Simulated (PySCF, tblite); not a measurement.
# C13H8O: changes of charge, part 2 of 2

tblite 0.8.0 and PySCF 2.14.0. Atoms count from 0. The steps go on from the part before.

### 9 Geometry optimisation at PBE0-D3(BJ)/def2-SVP

This step treats C₁₃H₈O+ (doublet), labelled `O=C1[C]2[CH+]C=CC=C2c2ccccc21` (the label fixes atoms and charge, not where charge and spin sit).

Job settings and geometry (Å):

```
{"job": {"xc": "PBE0", "basis": "def2-SVP", "d3": "d3bj", "grid": 1, "kind": "geom"}, "charge": 1, "multiplicity": 2}
O     -0.022168     2.896935     0.928872
C     -0.014719     1.758292     0.573731
C     -1.184217     0.865363     0.303289
C     -2.520389     1.133508     0.467812
C     -3.428768     0.147622     0.063391
C     -2.988480    -1.081275    -0.424627
C     -1.637726    -1.366937    -0.552200
C     -0.718975    -0.388449    -0.182133
C      0.722213    -0.381248    -0.170260
C      1.655862    -1.350873    -0.525928
C      3.001504    -1.054234    -0.372392
C      3.422040     0.178927     0.122520
C      2.498050     1.157055     0.510438
C      1.167385     0.876330     0.323725
H     -2.862710     2.085212     0.844208
H     -4.486762     0.358470     0.111527
H     -3.718007    -1.829571    -0.697162
H     -1.305166    -2.333156    -0.899164
H      1.338206    -2.318735    -0.882069
H      3.742244    -1.797011    -0.629833
H      4.477157     0.399926     0.186530
H      2.824041     2.112171     0.892719
```

Standard output:

```text
step   0  E = -574.08467705  max force = 0.011610
step   1  E = -574.08761521  max force = 0.014018
step   2  E = -574.08847368  max force = 0.002549
step   3  E = -574.08852053  max force = 0.000504
step   4  E = -574.08852672  max force = 0.000096
optimisation converged
```

It took 6.1 min on 1 thread of Arm Neoverse V1, shared host; peak memory 1.5 GiB.

The steps of the relaxation:

| step | energy from step 0 (eV) | largest force component (eV/Å) |
| --- | --- | --- |
| 0 | 0.0000 | 0.5970 |
| 1 | -0.0800 | 0.7208 |
| 2 | -0.1033 | 0.1311 |
| 3 | -0.1046 | 0.0259 |
| 4 | -0.1048 | 0.0049 |

Close pairs (by a distance rule), those that changed most:

| bond | before (Å) | after (Å) | change (Å) |
| --- | --- | --- | --- |
| C4–C5 | 1.394 | 1.416 | +0.022 |
| C10–C11 | 1.394 | 1.416 | +0.022 |
| C8–C9 | 1.392 | 1.411 | +0.018 |
| C6–C7 | 1.392 | 1.411 | +0.018 |
| C4–H15 | 1.080 | 1.093 | +0.013 |
| C11–H20 | 1.080 | 1.093 | +0.013 |
| C3–H14 | 1.079 | 1.092 | +0.013 |
| C12–H21 | 1.079 | 1.092 | +0.013 |

The end geometry stands in the next job.

```csv
at the end point,value
point group (found at 0.08 Å tolerance),C2v
"rotational constants (GHz, main isotopes)","1.411, 0.596, 0.419"
⟨S²⟩,0.776
```

### 10 Single point (C13H8O): wB97X-D3(BJ)/ma-def2-SVP

Geometry: PBE0-D3(BJ)/def2-SVP, that of another charge or spin state.

Job settings and geometry (Å):

```
{"job": {"kind": "sp", "xc": "wB97X", "basis": "ma-def2-SVP", "d3": "d3bj", "grid": 2}, "charge": 0, "multiplicity": 1}
O     -0.018741     2.875854     1.095277
C     -0.011754     1.754834     0.671622
C     -1.188871     0.889689     0.337034
C     -2.532345     1.166481     0.433748
C     -3.430922     0.156329     0.044706
C     -2.977782    -1.098668    -0.428102
C     -1.626828    -1.380457    -0.526631
C     -0.715135    -0.375884    -0.139874
C      0.718636    -0.370723    -0.129447
C      1.643203    -1.368586    -0.502824
C      2.990491    -1.076941    -0.384605
C      3.427510     0.181299     0.094717
C      2.516018     1.184784     0.470660
C      1.176155     0.898197     0.354284
H     -2.880331     2.135248     0.798975
H     -4.506744     0.339229     0.107138
H     -3.713491    -1.851743    -0.718199
H     -1.281712    -2.349436    -0.891999
H      1.310625    -2.340062    -0.873154
H      3.735879    -1.824591    -0.663808
H      4.500931     0.372061     0.172918
H      2.851410     2.156039     0.841022
```

Standard output:

```text
coarse grid: 20168 points
cycle   1  E = -575.0500531213  dE =  3.619e+00  |g| = 7.932e-01  |ddm| = 3.035e+01
cycle   2  E = -574.9615213349  dE =  8.853e-02  |g| = 1.148e+00  |ddm| = 4.435e+01
cycle   3  E = -575.2046919766  dE = -2.432e-01  |g| = 7.241e-02  |ddm| = 3.016e+01
cycle   4  E = -575.2061253938  dE = -1.433e-03  |g| = 5.119e-02  |ddm| = 1.928e+00
cycle   5  E = -575.2068331740  dE = -7.078e-04  |g| = 1.281e-02  |ddm| = 4.949e-01
cycle   6  E = -575.2068880394  dE = -5.487e-05  |g| = 4.376e-03  |ddm| = 3.127e-01
cycle   7  E = -575.2068976478  dE = -9.608e-06  |g| = 1.627e-03  |ddm| = 1.722e-01
final grid: 199888 points
cycle   8  E = -575.2839711751  dE = -2.466e-05  |g| = 6.858e-03  |ddm| = 7.866e-01
cycle   9  E = -575.2839655544  dE =  5.621e-06  |g| = 9.267e-03  |ddm| = 2.318e-01
cycle  10  E = -575.2839809902  dE = -1.544e-05  |g| = 6.092e-04  |ddm| = 1.783e-01
cycle  11  E = -575.2839810966  dE = -1.064e-07  |g| = 3.239e-04  |ddm| = 7.099e-03
cycle  12  E = -575.2839811453  dE = -4.866e-08  |g| = 1.132e-04  |ddm| = 9.136e-03
cycle  13  E = -575.2839811545  dE = -9.166e-09  |g| = 4.925e-05  |ddm| = 3.155e-03
converged SCF energy = -575.2839811545
```

Run time: 51 s. Hardware: 1 thread of Arm Neoverse V1, shared host; peak memory 1.5 GiB.

### 11 Single point (C13H8O+ (doublet), O=C1[C]2[CH+]C=CC=C2c2ccccc21): wB97X-D3(BJ)/ma-def2-SVP

Geometry: PBE0-D3(BJ)/def2-SVP.

Settings changed since step 10:

```diff
@@ -1,2 +1,2 @@
-{"job": {"kind": "sp", "xc": "wB97X", "basis": "ma-def2-SVP", "d3": "d3bj", "grid": 2}, "charge": 0, "multiplicity": 1}
+{"job": {"kind": "sp", "xc": "wB97X", "basis": "ma-def2-SVP", "d3": "d3bj", "grid": 2}, "charge": 1, "multiplicity": 2}
 O     -0.018741     2.875854     1.095277
```

Standard output:

```text
final grid: 199888 points
cycle   1  E = -574.9641070902  dE = -1.328e-02  |g| = 1.696e-01  |ddm| = 3.623e+00
cycle   2  E = -574.9606252245  dE =  3.482e-03  |g| = 2.025e-01  |ddm| = 3.097e+00
cycle   3  E = -574.9792345666  dE = -1.861e-02  |g| = 3.136e-02  |ddm| = 2.239e+00
cycle   4  E = -574.9798030387  dE = -5.685e-04  |g| = 9.540e-03  |ddm| = 6.151e-01
cycle   5  E = -574.9800761604  dE = -2.731e-04  |g| = 6.817e-03  |ddm| = 1.062e-01
cycle   6  E = -574.9802407161  dE = -1.646e-04  |g| = 3.752e-03  |ddm| = 1.214e-01
cycle   7  E = -574.9803094011  dE = -6.869e-05  |g| = 2.500e-03  |ddm| = 4.687e-02
cycle   8  E = -574.9803387218  dE = -2.932e-05  |g| = 1.072e-03  |ddm| = 3.705e-02
cycle   9  E = -574.9803438141  dE = -5.092e-06  |g| = 5.418e-04  |ddm| = 1.660e-02
cycle  10  E = -574.9803447817  dE = -9.675e-07  |g| = 3.576e-04  |ddm| = 7.425e-03
cycle  11  E = -574.9803454612  dE = -6.795e-07  |g| = 1.647e-04  |ddm| = 7.487e-03
cycle  12  E = -574.9803455965  dE = -1.353e-07  |g| = 9.612e-05  |ddm| = 4.116e-03
cycle  13  E = -574.9803456224  dE = -2.592e-08  |g| = 4.295e-05  |ddm| = 1.340e-03
cycle  14  E = -574.9803456282  dE = -5.851e-09  |g| = 2.433e-05  |ddm| = 7.573e-04
converged SCF energy = -574.9803456282
```

Run time: 2.1 min. Hardware: 1 thread of Arm Neoverse V1, shared host; peak memory 1.8 GiB.

### 12 Changes of charge: wB97X-D3(BJ)/ma-def2-SVP

This step combines the energies above: geometries from PBE0-D3(BJ)/def2-SVP, zero-point and thermal terms from GFN2-xTB.

Job settings and geometry (Å):

```
{"job": {"kind": "rx", "dirs": [1], "geom": {"xc": "PBE0", "basis": "def2-SVP", "d3": "d3bj", "grid": 1}, "level": {"xc": "wB97X", "basis": "ma-def2-SVP", "d3": "d3bj"}}, "charge": 0, "multiplicity": 1}
O     -0.023325     2.843593     1.069128
C     -0.014571     1.713368     0.645086
C     -1.193778     0.853234     0.313874
C     -2.544168     1.144922     0.414815
C     -3.462720     0.159653     0.036551
C     -3.016376    -1.079248    -0.427500
C     -1.649652    -1.369995    -0.527938
C     -0.737203    -0.392686    -0.152871
C      0.741727    -0.385493    -0.140515
C      1.669953    -1.353729    -0.500153
C      3.031869    -1.049428    -0.376933
C      3.458159     0.193819     0.094285
C      2.523711     1.169878     0.457132
C      1.178187     0.864774     0.333660
H     -2.866741     2.122296     0.781433
H     -4.534946     0.357048     0.103858
H     -3.747310    -1.837657    -0.718348
H     -1.318415    -2.344743    -0.893336
H      1.354658    -2.331755    -0.870854
H      3.775092    -1.800546    -0.655277
H      4.527091     0.401828     0.179542
H      2.830196     2.150418     0.829052
```

Output (the driver's rows laid out field by field):

```text
ionisation and electron attachment, wB97X-D3(BJ)/ma-def2-SVP // PBE0-D3(BJ)/def2-SVP

row 1
  change                  oxidation
  charge                  1
  multiplicity            2
  vertical_ev             8.5756
  vertical_s2             0.798
  formula                 C13H8O
  smiles                  O=C1[C]2[CH+]C=CC=C2c2ccccc21
  kept                    yes
  pieces                  1
  point_group             C2v
  adiabatic_electronic_ev 8.415
  adiabatic_ev            8.3336
  free_energy_ev          8.307
  s2                      0.805
  bonds_moved             7 8 1.479 1.434; 8 13 1.407 1.433; 2 7 1.407 1.433; 6 7 1.389 1.411
  spin_on                 4 C 0.284; 11 C 0.284; 13 C 0.174; 2 C 0.174
  charge_moved            4 C 0.112; 11 C 0.112
  vertical_back_ev        8.2623
  relaxation_parent_ev    0.1527
  relaxation_ion_ev       0.1606
  reorganisation_ev       0.3133
```

Run time: 14 min. Hardware: 1 thread of Arm Neoverse V1, shared host; peak memory 1.8 GiB.

Energy taken up on oxidation, or given off on reduction (eV; adiabatic with zero-point energy):

| change | product | vertical | adiabatic | free energy | reorganisation | ⟨S²⟩ |
| --- | --- | --- | --- | --- | --- | --- |
| oxidation (multiplicity 2) | O=C1[C]2[CH+]C=CC=C2c2ccccc21 | 8.58 | 8.33 | 8.31 | 0.31 | 0.81 |

On oxidation to multiplicity 2 charge changes most on C4 (+0.11 e), C11 (+0.11 e); the spin sits on C4 (0.28), C11 (0.28), C13 (0.17); the bond C7–C8 goes from 1.479 to 1.434 Å.

### 13 Results

This closing draws on all 2 parts.

| quantity | value |
| --- | --- |
| strongest single infrared mode (GFN2-xTB) | 1751 cm⁻¹, 385 km/mol |
| zero-point energy (GFN2-xTB) | 102.9 kcal/mol |
| point group | C2v |
| rotational constants (main isotopes) | 1.45, 0.58, 0.42 GHz |
| surface potential, least and greatest | -1.70 V and 1.17 V |
| ionisation energy (wB97X-D3(BJ)/ma-def2-SVP) | vertical 8.58 eV, adiabatic 8.33 eV |

**Reading.** All 60 modes are real, so the xTB geometry is a minimum. The strongest single mode, at 1751 cm⁻¹, moves mainly C1 and O0. GFN2-xTB is a fitted tight-binding method: band positions and strengths are rough. Its intensities can rank the bands wrongly. Relaxing lowered the energy by 0.054 eV in 2 steps; the close pair that moved most is C7–C8, from 1.464 to 1.479 Å (PBE0/def2-SVP). No frequency check was run at this level, so the end point may be a saddle. At wB97X/ma-def2-SVP, counted by nearest atom on the grid, the HOMO lies on 4 C atoms about 13 % each; C2, C13 about 9 % each, the LUMO on C1 18 %; O0 16 %. At wB97X-D3(BJ)/ma-def2-SVP, relaxation with the zero-point term after oxidation moves the energy taken up from 8.58 eV (vertical) to 8.33 eV (adiabatic, with zero-point energy).
